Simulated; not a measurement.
# SrW: what a guessed cell relaxes into

Where does this trial cell of SrW go when cell and atoms are let free?

Computed with an electronic-structure code (DFT PBE, scalar-relativistic, plane waves, PAW, unless a step's input says otherwise).

## 1. The structure to begin with

The structure is trigonal, space group R-3m (No. 166). Conventional cell: a = 3.903 Å, b = 3.903 Å, c = 16.579 Å, α = 90.00°, β = 90.00°, γ = 120.00°. Sr (site symmetry -3m) is surrounded by 6 W at 3.57 Å and 6 Sr at 3.90 Å. W (site symmetry -3m) has 6 Sr at 3.57 Å and 6 W at 3.90 Å as nearest neighbours.

Coordinates:

```cif
data_structure
_symmetry_space_group_name_H-M 'R-3m:H'
_symmetry_Int_Tables_number 166
_cell_length_a 3.9032
_cell_length_b 3.9032
_cell_length_c 16.5792
_cell_angle_alpha 90.000
_cell_angle_beta 90.000
_cell_angle_gamma 120.000
_cell_volume 218.74
loop_
_atom_site_label
_atom_site_type_symbol
_atom_site_symmetry_multiplicity
_atom_site_Wyckoff_symbol
_atom_site_fract_x
_atom_site_fract_y
_atom_site_fract_z
_atom_site_occupancy
Sr1 Sr 3 b 0.66667 0.33333 0.83333 1
W1 W 3 a 0.00000 0.00000 0.00000 1
```

The cell is invented: close-packed layers stacked AB|C (R-3m, No. 166). Its size is a rough estimate.

## 2. Probe: one point on a coarse mesh

File input.yaml:

```yaml
crystal:
  lattice:
    - [1.95158377, 1.12674742, 5.52638923]
    - [-1.95158377, 1.12674742, 5.52638923]
    - [0.0, -2.25349483, 5.52638923]
  atoms:
    - { symbol: Sr, position: [0.5, 0.5, 0.5] }
    - { symbol: W, position: [0.0, 0.0, 0.0] }
basis:
  ecutwfc: 420
kpoints:
  mp_grid: { grid: [6, 6, 6] }
hamiltonian:
  xc: pbe
scf:
  occupations: { method: gaussian, width: 0.1 }
  lower_state_search: "off"
output:
  forces: true
  stress: true
  eigenvalues: true
```

Command:

```
dft run input.yaml --threads 1 --pin off --max-ram 2048MiB --backend cpu --events-out ev --progress --plain --runs-dir out
```

The log of the run (excerpt; [...] marks lines left out):

```text
Warning: RAYON_NUM_THREADS=1 ignored (pool sized by the plan → 1); use --threads N
[...]
Pseudopotentials: kind: paw
Pseudopotential: Sr, paw, valence charge 10, recommended cutoff 420 eV (normal), Sr.paw
Pseudopotential: W, paw, valence charge 14, recommended cutoff 420 eV (normal), W.paw
Functional definition: PBE
[...]
Crystal: 2 atoms, lattice volume = 72.913 Å³
Basis set: ecut = 420 eV, 1423 PW (Γ), FFT grids on a1−a3, a2−a3, a3, exchange–correlation on 54×54×80 points (8 copies of the dense FFT grid, shifted against one another)
Bands: 16, of which v1, the nominal top of the filled ones, is band 12 counted from 1 (11 counted from 0)
Symmetry: 12 space group operations
Space group: R-3m (ITA 166), of the structure as read, at distance tolerance 4.2e-5 Å
k-points: 32 of 216
[...]
SCF iter   1: F=—  HF=-13924.016035 eV  |F-HF|=—  |Δ(HF+E_count)|=         —  Δρ=8.59e-3  dr2=1.15e-1  ethr=1.77e-3  ⟨swp⟩=7.4  Hψ=3303  notcnv=0
[...]
SCF iter   7: F=-13923.999408 eV  HF=-13923.999408 eV  |F-HF|=4.11e-9  |Δ(HF+E_count)|=   5.24e-8  Δρ=8.18e-6  dr2=6.49e-8  ethr=4.17e-10  ⟨swp⟩=7.0  Hψ=2562  notcnv=0
[...]
SCF converged after 7 iterations
Free energy (F): -13923.999408 eV
[...]
E sigma→0 (E₀):  -13923.985290 eV
Entropy (-TS):   -0.028236 eV (-14.118 meV/atom)
Fermi energy:    7.702458 eV
[...]
--- Forces (eV/Å), atoms counted from 1 ---
  atom   1  Sr    -0.00000000    -0.00000000     0.00000000
  atom   2  W      0.00000000     0.00000000    -0.00000000
[...]
--- Stress (GPa, compression-positive) ---
      -13.274996       0.000000       0.000000
        0.000000     -13.274996       0.000000
        0.000000       0.000000      -6.719611
  P = ⅓ Tr σ = -11.0899 GPa (-110.899 kbar)
--- Band table (eV; the first three rows and the last of 32) ---
  k-point 0: bands = ["-66.4388", "-30.6146", "-30.6146", "-30.4963", "-27.5526", "-9.4936", "-9.4533", "-9.4533", "3.1264", "6.2609", "7.6724", "7.6724", "8.0925", "8.0925", "9.3666", "9.8856"]
[...]
```

Wall time 2.2 s (1 thread of Arm Neoverse V1, shared host); peak memory 0.33 GiB.

From the probe: pressure -11.1 GPa, largest force 0.00 eV/Å, gap on this mesh none (metal). A guess like this is first relaxed loosely on the coarse mesh.

## 3. Rough relaxation on the coarse mesh

Edit input.yaml of step 2 so:

```diff
@@ -21 +21,6 @@
   eigenvalues: true
+relax:
+  adjacent_minimum: "off"
+  f_tol: 0.04
+  max_steps: 70
+  cell: { stress_tol: 0.4 }
```

Command:

```
dft run input.yaml --threads 1 --pin off --max-ram 2048MiB --backend cpu --events-out ev --progress --plain --runs-dir out
```

The log of the run:

```text
Warning: RAYON_NUM_THREADS=1 ignored (pool sized by the plan → 1); use --threads N
basis.fft_grid_basis auto: the FFT boxes are laid along the combinations [[1, 0, -1], [0, 1, -1], [0, 0, 1]] of the cell's own vectors, 3.903, 3.903 and 5.968 Å long. The dense box has 27×27×40 points. Along the cell's own vectors, as sized, it would have 40×40×40, 2.19 times as many. Of the 12 symmetry operations that the crystal satisfies within crystal.symmetry.tolerance (time reversal apart; of a slab, those that keep its plane) the dense box along the cell's own vectors carries 12, and the one as laid loses 8 of those. basis.fft_grid_basis: typed keeps the cell's own vectors: state it where this run's energies or levels are differenced outside the engine with another run's, or held beside a run that keeps those vectors.
Engine: dft, aarch64-unknown-linux-gnu
Pseudopotentials: kind: paw
Pseudopotential: Sr, paw, valence charge 10, recommended cutoff 420 eV (normal), Sr.paw
Pseudopotential: W, paw, valence charge 14, recommended cutoff 420 eV (normal), W.paw
Functional definition: PBE
  parameter kappa = 0.804
  parameter beta = 0.06672455060314922
  exchange = pbe_x(kappa = kappa, mu = beta*pi^2/3)
  correlation = pbe_c(beta = beta)
Crystal: 2 atoms, lattice volume = 72.913 Å³
Basis set: ecut = 420 eV, 1423 PW (Γ), FFT grids on a1−a3, a2−a3, a3, exchange–correlation on 54×54×80 points (8 copies of the dense FFT grid, shifted against one another)
Bands: 16, of which v1, the nominal top of the filled ones, is band 12 counted from 1 (11 counted from 0)
Symmetry: 12 space group operations
Space group: R-3m (ITA 166), of the structure as read, at distance tolerance 4.2e-5 Å
k-points: 32 of 216
Non-local potential: Sr, projectors of the file, l = 0: 3, l = 1: 2, l = 2: 2
Non-local potential: W, projectors of the file, l = 0: 3, l = 1: 2, l = 2: 2, l = 3: 1
PAW form: soft (Blöchl's): semilocal exchange-correlation on the pseudo side does not see the compensation charge
PAW one-centre angular grid: Sr, 110 points (default); XC on 64 Gauss nodes
PAW one-centre angular grid: W, 590 points (default); XC on 64 Gauss nodes
Initial density: superposition of atomic densities (neutral atoms: chi_scale 0, normalization atom), corrected by the library's trained network
Initial wavefunctions: pseudopotential atomic-orbital guess
Functional: x = pbe(κ = 0.804, μ = 0.2195149727645171), c = pbe(β = 0.06672455060314922)
SCF iter   1: F=—  HF=-13924.016035 eV  |F-HF|=—  |Δ(HF+E_count)|=         —  Δρ=8.59e-3  dr2=1.15e-1  ethr=1.77e-3  ⟨swp⟩=7.4  Hψ=3303  notcnv=0
preconditioner: auto → Kerker (q_TF=auto, 2.267 Å⁻¹)  [metal: Δε(μ)=0.054 eV  Ē_g=2.312 eV  σ=0.100 eV  W_gap=0.29  n_scr=14 (ndim 8)  ℏωp=12.3 eV  f_vac=0.000  D(μ)=5.42/eV (n_scr^D=60)]
SCF iter   2: F=—  HF=-13924.004221 eV  |F-HF|=—  |Δ(HF+E_count)|=   1.18e-2  Δρ=4.13e-3  dr2=2.08e-2  ethr=4.81e-4  ⟨swp⟩=1.4  Hψ=782  notcnv=0
SCF iter   3: F=—  HF=-13924.001079 eV  |F-HF|=—  |Δ(HF+E_count)|=   3.14e-3  Δρ=1.63e-3  dr2=7.28e-3  ethr=8.69e-5  ⟨swp⟩=1.1  Hψ=514  notcnv=0
SCF iter   4: F=—  HF=-13923.999488 eV  |F-HF|=—  |Δ(HF+E_count)|=   1.59e-3  Δρ=6.14e-4  dr2=3.80e-4  ethr=3.03e-5  ⟨swp⟩=1.8  Hψ=584  notcnv=0
SCF iter   5: F=—  HF=-13923.999404 eV  |F-HF|=—  |Δ(HF+E_count)|=   8.41e-5  Δρ=1.68e-4  dr2=1.99e-5  ethr=1.58e-6  ⟨swp⟩=2.1  Hψ=662  notcnv=0
SCF iter   6: F=—  HF=-13923.999408 eV  |F-HF|=—  |Δ(HF+E_count)|=   4.22e-6  Δρ=3.44e-5  dr2=1.02e-6  ethr=8.29e-8  ⟨swp⟩=2.1  Hψ=871  notcnv=0
SCF iter   7: F=-13923.999408 eV  HF=-13923.999408 eV  |F-HF|=4.10e-9  |Δ(HF+E_count)|=   5.27e-8  Δρ=8.18e-6  dr2=6.49e-8  ethr=4.17e-10  ⟨swp⟩=7.0  Hψ=2562  notcnv=0
SCF 1 converged in 7 iterations: F = -13923.999408 eV  dr2 = 6.49e-8
relax step   1: F+E_penalty+E_count = -13923.99940796 eV  Δ(F+E_penalty+E_count) = +0.000e0 eV  max|allowed force component| = 3.155e-30 eV/Å  Δτ_max = 0.0000 Å  P = -11.090 GPa  Ω = 72.913 Å³  (7 SCF iters, dr2 threshold 1.00e-7 eV, accepted)
Crystal: 2 atoms, lattice volume = 64.557 Å³
Basis set: ecut = 420 eV, 1261 PW (Γ), FFT grids on a1−a3, a2−a3, a3, exchange–correlation on 54×54×80 points (8 copies of the dense FFT grid, shifted against one another)
Initial density: handed on by an earlier stage of this run
Initial wavefunctions: those handed on with the density
iter 1 solved again at ethr=1.98e-3 eV; its pass at ethr=3.10e-3 eV (dr2=4.74e-1 eV) is discarded
SCF iter   1: F=—  HF=-13924.703501 eV  |F-HF|=—  |Δ(HF+E_count)|=         —  Δρ=1.44e-2  dr2=4.75e-1  ethr=1.98e-3  ⟨swp⟩=1.0  Hψ=3767  notcnv=0
preconditioner: auto → Kerker (q_TF=auto, 2.313 Å⁻¹)  [metal: Δε(μ)=0.053 eV  Ē_g=2.555 eV  σ=0.100 eV  W_gap=0.29  n_scr=14 (ndim 8)  ℏωp=13.1 eV  f_vac=0.000  D(μ)=4.13/eV (n_scr^D=40)]
SCF iter   2: F=—  HF=-13924.637112 eV  |F-HF|=—  |Δ(HF+E_count)|=   6.64e-2  Δρ=3.41e-3  dr2=1.83e-2  ethr=1.98e-3  ⟨swp⟩=2.1  Hψ=762  notcnv=0
SCF iter   3: F=—  HF=-13924.634418 eV  |F-HF|=—  |Δ(HF+E_count)|=   2.69e-3  Δρ=1.90e-3  dr2=5.33e-3  ethr=7.63e-5  ⟨swp⟩=1.1  Hψ=539  notcnv=0
SCF iter   4: F=—  HF=-13924.633386 eV  |F-HF|=—  |Δ(HF+E_count)|=   1.03e-3  Δρ=3.81e-4  dr2=1.58e-4  ethr=2.22e-5  ⟨swp⟩=2.2  Hψ=703  notcnv=0
SCF iter   5: F=—  HF=-13924.633362 eV  |F-HF|=—  |Δ(HF+E_count)|=   2.37e-5  Δρ=9.55e-5  dr2=5.56e-6  ethr=6.58e-7  ⟨swp⟩=2.3  Hψ=717  notcnv=0
SCF iter   6: F=—  HF=-13924.633362 eV  |F-HF|=—  |Δ(HF+E_count)|=   3.25e-7  Δρ=2.89e-5  dr2=1.08e-6  ethr=2.32e-8  ⟨swp⟩=2.1  Hψ=879  notcnv=0
SCF iter   7: F=-13924.633362 eV  HF=-13924.633362 eV  |F-HF|=2.37e-8  |Δ(HF+E_count)|=   9.88e-8  Δρ=7.22e-6  dr2=5.41e-8  ethr=8.33e-10  ⟨swp⟩=4.9  Hψ=2413  notcnv=0
SCF 2 converged in 7 iterations: F = -13924.633362 eV  dr2 = 5.41e-8
relax step   2: F+E_penalty+E_count = -13924.63336237 eV  Δ(F+E_penalty+E_count) = -6.340e-1 eV  max|allowed force component| = 7.994e-29 eV/Å  Δτ_max = 0.0000 Å  P = -10.496 GPa  Ω = 64.557 Å³  energy of the carried Pulay correction = +6.376e-4 eV  (7 SCF iters, dr2 threshold 2.00e-7 eV, accepted)
Crystal: 2 atoms, lattice volume = 57.709 Å³
Basis set: ecut = 420 eV, 1121 PW (Γ), FFT grids on a1−a3, a2−a3, a3, exchange–correlation on 54×54×80 points (8 copies of the dense FFT grid, shifted against one another)
iter 1 solved again at ethr=2.00e-3 eV; its pass at ethr=3.10e-3 eV (dr2=4.79e-1 eV) is discarded
SCF iter   1: F=—  HF=-13925.246715 eV  |F-HF|=—  |Δ(HF+E_count)|=         —  Δρ=1.51e-2  dr2=4.80e-1  ethr=2.00e-3  ⟨swp⟩=1.0  Hψ=3757  notcnv=0
preconditioner: auto → Kerker (q_TF=auto, 2.357 Å⁻¹)  [metal: Δε(μ)=0.070 eV  Ē_g=9.755 eV  σ=0.100 eV  W_gap=0.34  n_scr=16 (ndim 8)  ℏωp=18.3 eV  f_vac=0.000  D(μ)=3.01/eV (n_scr^D=28)]
SCF iter   2: F=—  HF=-13925.182865 eV  |F-HF|=—  |Δ(HF+E_count)|=   6.39e-2  Δρ=3.56e-3  dr2=1.84e-2  ethr=2.00e-3  ⟨swp⟩=2.0  Hψ=699  notcnv=0
SCF iter   3: F=—  HF=-13925.180176 eV  |F-HF|=—  |Δ(HF+E_count)|=   2.69e-3  Δρ=1.88e-3  dr2=4.12e-3  ethr=7.67e-5  ⟨swp⟩=1.1  Hψ=541  notcnv=0
SCF iter   4: F=—  HF=-13925.179471 eV  |F-HF|=—  |Δ(HF+E_count)|=   7.05e-4  Δρ=3.38e-4  dr2=8.62e-5  ethr=1.72e-5  ⟨swp⟩=2.2  Hψ=692  notcnv=0
SCF iter   5: F=—  HF=-13925.179455 eV  |F-HF|=—  |Δ(HF+E_count)|=   1.60e-5  Δρ=8.50e-5  dr2=5.97e-6  ethr=3.59e-7  ⟨swp⟩=2.3  Hψ=722  notcnv=0
SCF iter   6: F=—  HF=-13925.179454 eV  |F-HF|=—  |Δ(HF+E_count)|=   5.14e-7  Δρ=2.21e-5  dr2=4.17e-7  ethr=2.49e-8  ⟨swp⟩=2.6  Hψ=841  notcnv=0
SCF iter   7: F=-13925.179454 eV  HF=-13925.179454 eV  |F-HF|=2.04e-8  |Δ(HF+E_count)|=   5.12e-8  Δρ=6.12e-6  dr2=3.59e-8  ethr=8.33e-10  ⟨swp⟩=6.5  Hψ=2412  notcnv=0
SCF 3 converged in 7 iterations: F = -13925.179454 eV  dr2 = 3.59e-8
relax step   3: F+E_penalty+E_count = -13925.17945422 eV  Δ(F+E_penalty+E_count) = -5.461e-1 eV  max|allowed force component| = 8.415e-30 eV/Å  Δτ_max = 0.0000 Å  P = -9.015 GPa  Ω = 57.709 Å³  energy of the carried Pulay correction = +1.262e-3 eV  (7 SCF iters, dr2 threshold 2.00e-7 eV, accepted)
[... 12 lines left out ...]
relax step   4: F+E_penalty+E_count = -13925.62322654 eV  Δ(F+E_penalty+E_count) = -4.438e-1 eV  max|allowed force component| = 5.259e-29 eV/Å  Δτ_max = 0.0000 Å  P = -6.145 GPa  Ω = 51.815 Å³  energy of the carried Pulay correction = +1.898e-3 eV  (7 SCF iters, dr2 threshold 2.00e-7 eV, accepted)
[... 11 lines left out ...]
relax step   5: F+E_penalty+E_count = -13925.89765151 eV  Δ(F+E_penalty+E_count) = -2.744e-1 eV  max|allowed force component| = 7.363e-30 eV/Å  Δτ_max = 0.0000 Å  P = -1.239 GPa  Ω = 46.854 Å³  energy of the carried Pulay correction = +2.524e-3 eV  (6 SCF iters, dr2 threshold 2.00e-7 eV, accepted)
[... 12 lines left out ...]
relax step   6: F+E_penalty+E_count = -13925.92831301 eV  Δ(F+E_penalty+E_count) = -3.066e-2 eV  max|allowed force component| = 3.366e-29 eV/Å  Δτ_max = 0.0000 Å  P = +2.368 GPa  Ω = 44.577 Å³  energy of the carried Pulay correction = +2.846e-3 eV  (7 SCF iters, dr2 threshold 2.00e-7 eV, accepted)
[... 12 lines left out ...]
relax step   7: F+E_penalty+E_count = -13925.93644612 eV  Δ(F+E_penalty+E_count) = -8.133e-3 eV  max|allowed force component| = 1.683e-29 eV/Å  Δτ_max = 0.0000 Å  P = -0.649 GPa  Ω = 46.162 Å³  energy of the carried Pulay correction = +2.621e-3 eV  (7 SCF iters, dr2 threshold 2.00e-7 eV, accepted)
[... 9 lines left out ...]
relax step   8: F+E_penalty+E_count = -13925.93751917 eV  Δ(F+E_penalty+E_count) = -1.073e-3 eV  max|allowed force component| = 2.104e-29 eV/Å  Δτ_max = 0.0000 Å  P = -0.024 GPa  Ω = 45.832 Å³  energy of the carried Pulay correction = +2.667e-3 eV  (5 SCF iters, dr2 threshold 2.00e-7 eV, accepted)
Basis set: ecut = 420 eV, 883 PW (Γ), FFT grids on a1−a3, a2−a3, a3, exchange–correlation on 48×48×80 points (8 copies of the dense FFT grid, shifted against one another)
Initial wavefunctions: pseudopotential atomic-orbital guess (no wavefunctions were taken with the density)
iter 1 solved again at ethr=2.69e-6 eV; its pass at ethr=3.10e-3 eV (dr2=6.46e-4 eV) is discarded
SCF iter   1: F=—  HF=-13925.936556 eV  |F-HF|=—  |Δ(HF+E_count)|=         —  Δρ=2.63e-4  dr2=4.05e-6  ethr=2.69e-6  ⟨swp⟩=2.8  Hψ=4517  notcnv=0
eigensolver tolerance schedule: the retry pair's looser diagonalisation over-reported the residual by 158.42 of it (diagonalisation noise at 0.16 of the residual, at the tolerance the schedule requests for it); recorded, not acted on — ethr = c·dr2/N_el stays at c = 1.0e-1
preconditioner: auto → Kerker (q_TF=auto, 2.449 Å⁻¹)  [metal: Δε(μ)=0.085 eV  Ē_g=10.343 eV  σ=0.100 eV  W_gap=0.43  n_scr=10 (ndim 8)  ℏωp=20.5 eV  f_vac=0.000  D(μ)=1.07/eV (n_scr^D=2)]
SCF iter   2: F=—  HF=-13925.936547 eV  |F-HF|=—  |Δ(HF+E_count)|=   8.92e-6  Δρ=1.38e-4  dr2=1.09e-6  ethr=1.69e-8  ⟨swp⟩=2.6  Hψ=833  notcnv=0
SCF iter   3: F=—  HF=-13925.936551 eV  |F-HF|=—  |Δ(HF+E_count)|=   4.11e-6  Δρ=6.06e-6  dr2=7.09e-9  ethr=4.54e-9  ⟨swp⟩=2.3  Hψ=851  notcnv=0
SCF iter   4: F=—  HF=-13925.936551 eV  |F-HF|=—  |Δ(HF+E_count)|=   2.25e-9  Δρ=1.53e-6  dr2=2.38e-9  ethr=5.33e-12  ⟨swp⟩=6.9  Hψ=2430  notcnv=0
SCF iter   5: F=-13925.936551 eV  HF=-13925.936551 eV  |F-HF|=3.64e-11  |Δ(HF+E_count)|=  1.95e-10  Δρ=5.86e-7  dr2=1.55e-10  ethr=5.33e-12  ⟨swp⟩=4.1  Hψ=1491  notcnv=0
SCF 9 converged in 5 iterations: F = -13925.936551 eV  dr2 = 1.55e-10
relax step   9: F+E_penalty+E_count = -13925.93655104 eV  Δ(F+E_penalty+E_count) = +9.681e-4 eV  max|allowed force component| = 1.262e-29 eV/Å  Δτ_max = 0.0000 Å  P = -0.040 GPa  Ω = 45.832 Å³  stress off target by 5.89e-2 GPa  SCF on the basis re-selected at this cell (its energy is not comparable with the rows above)  (5 SCF iters)
basis re-selected at this cell: Δ(F+E_penalty+E_count) = +9.681e-4 eV, ΔP = -0.016 GPa vs the last step (what re-selecting the basis moved, of the pressure what is left beyond the Pulay correction that the steps carried, after the strain that the cell walked since its last selection, with what the two solves' SCF thresholds leave and, on support functions, any second-order correction that the steps lacked; it is no measure of the basis error at this ecutwfc). The dense FFT grid was sized anew with the basis: this SCF ran on 24×24×40 points, the steps before it on 27×27×40, so part of this shift can come from that change (see relax.cell in the input reference). This SCF's stress stands 5.89e-2 GPa from its target on what of the cell is left free (relax.cell.stress_tol is 4.00e-1 GPa) and its largest allowed force component is 1.26e-29 eV/Å (relax.f_tol is 4.00e-2 eV/Å): within both
SCF converged after 5 iterations
Free energy (F): -13925.936551 eV
Harris-Foulkes:  -13925.936551 eV  (|F-HF|=3.64e-11)
Internal energy: -13925.931199 eV  (E = F + TS)
E sigma→0 (E₀):  -13925.933875 eV
Entropy (-TS):   -0.005352 eV (-2.676 meV/atom)
Fermi energy:    14.064610 eV
--- Per-component energies (eV) ---
  E_band       = -226.980100
  E_kinetic    = 692.796972
  E_local      = -1454.480995  (includes V_loc(G=0)·N_el)
  E_nonlocal   = 203.962895
  E_hartree    = 447.166687
  E_xc         = -438.545958
  E_vxc        = -398.758022  (∫ρ·V_xc dr)
  E_paw        = -11256.796332  (= ΣΔE_a)
  E_vpaw       = -164.834259  (= ΣTr[D̂ρ^β])
  E_aug_tail   = -0.000064  (compensation charges beyond the density's cutoff)
  E_ewald      = -2120.034404
  E_smearing   = -0.005352  (= −TS)
  E_closure    = 0.000000  (closes the sum)
  Σ components = -13925.936551   (vs F -13925.936551, Δ=0.00e0)
--- Forces (eV/Å), atoms counted from 1 ---
  atom   1  Sr     0.00000000     0.00000000     0.00000000
  atom   2  W     -0.00000000     0.00000000     0.00000000
  max |Σ_I F_I| component: 2.52e-29 eV/Å
--- Stress (GPa, compression-positive) ---
       -0.030325       0.000000       0.000000
        0.000000      -0.030325      -0.000000
       -0.000000      -0.000000      -0.058856
  P = ⅓ Tr σ = -0.0398 GPa (-0.398 kbar)
--- Band table (eV; the first three rows and the last of 32) ---
  k-point 0: bands = ["-59.7556", "-24.0034", "-23.6588", "-23.6588", "-21.5744", "-3.4618", "-2.3595", "-2.3595", "7.8396", "11.5403", "14.2233", "14.2233", "14.7295", "15.1792", "15.9508", "15.9508"]
  k-point 1: bands = ["-59.7492", "-23.9893", "-23.7640", "-23.6841", "-21.4564", "-3.3372", "-3.1124", "-2.5174", "8.7235", "12.2903", "13.5597", "13.9986", "14.9271", "15.2483", "15.8692", "16.1163"]
  k-point 2: bands = ["-59.7363", "-23.9695", "-23.9608", "-23.7341", "-21.2090", "-4.4189", "-3.0732", "-2.8154", "10.5589", "12.5705", "12.7806", "13.8690", "14.2878", "15.3414", "15.5936", "16.7333"]
  k-point 31: bands = ["-59.7556", "-24.0093", "-23.6588", "-23.6588", "-21.5645", "-3.5320", "-2.3605", "-2.3605", "8.6525", "11.5392", "13.1886", "14.2693", "14.2693", "14.9627", "16.2384", "16.2384"]
--- Relaxed structure (8 steps of the walk, 8 accepted, 1 SCFs on fresh bases) ---
  F+E_penalty+E_count = -13925.93655104 eV   max|allowed force component| = 1.262e-29 eV/Å   (the final SCF, on the basis selected at the relaxed cell)
  cell:  # Å, volume = 45.8323 Å³
    - [1.5318977541635008, 0.8844415824375931, 5.63795329704606]
    - [-1.5318977541635008, 0.8844415824375931, 5.63795329704606]
    - [-2.0948904871986908e-33, -1.7688831597742487, 5.637953297846258]
  atoms:
    - { symbol: Sr, position: [0.5000000000000001, 0.5000000000000001, 0.5] }
    - { symbol: W, position: [6.963581709554395e-35, -4.6011237699603666e-35, -7.009084308254072e-35] }
```

Run time: 21 s. Hardware: 1 thread of Arm Neoverse V1, shared host; peak memory 0.34 GiB.

Relaxation path:

| step | energy from step 1 (eV/cell) | largest force component (eV/Å) | pressure (GPa) | volume (Å³) |
| --- | --- | --- | --- | --- |
| 1 | 0.0000 | 0.0000 | -11.09 | 72.91 |
| 2 | -0.6340 | 0.0000 | -10.50 | 64.56 |
| 3 | -1.1800 | 0.0000 | -9.01 | 57.71 |
| 4 | -1.6238 | 0.0000 | -6.15 | 51.81 |
| 5 | -1.8982 | 0.0000 | -1.24 | 46.85 |
| 6 | -1.9289 | 0.0000 | 2.37 | 44.58 |
| 7 | -1.9370 | 0.0000 | -0.65 | 46.16 |
| 8 | -1.9381 | 0.0000 | -0.02 | 45.83 |
| 9 | -1.9371 | 0.0000 | -0.04 | 45.83 |

Step 1 is the start. Step 9 repeats the geometry before it on a plane-wave basis chosen anew for that cell, so its energy need not be comparable with the rows above.

Lengths and angles in the start's conventional setting:

|  | before | after | change |
| --- | --- | --- | --- |
| a (Å) | 3.903 | 3.064 | -21.5 % |
| b (Å) | 3.903 | 3.064 | -21.5 % |
| c (Å) | 16.579 | 16.914 | +2.0 % |
| volume (Å³/atom) | 36.46 | 22.92 | -37.1 % |
| shortest distance (Å) | 3.566 | 3.064 | -14.1 % |
| space group (0.01 Å) | R-3m | R-3m | same |

The run keeps the 12 symmetry operations of the start, so it could not have lowered the symmetry.

(Part 1 of 2 ends here.)
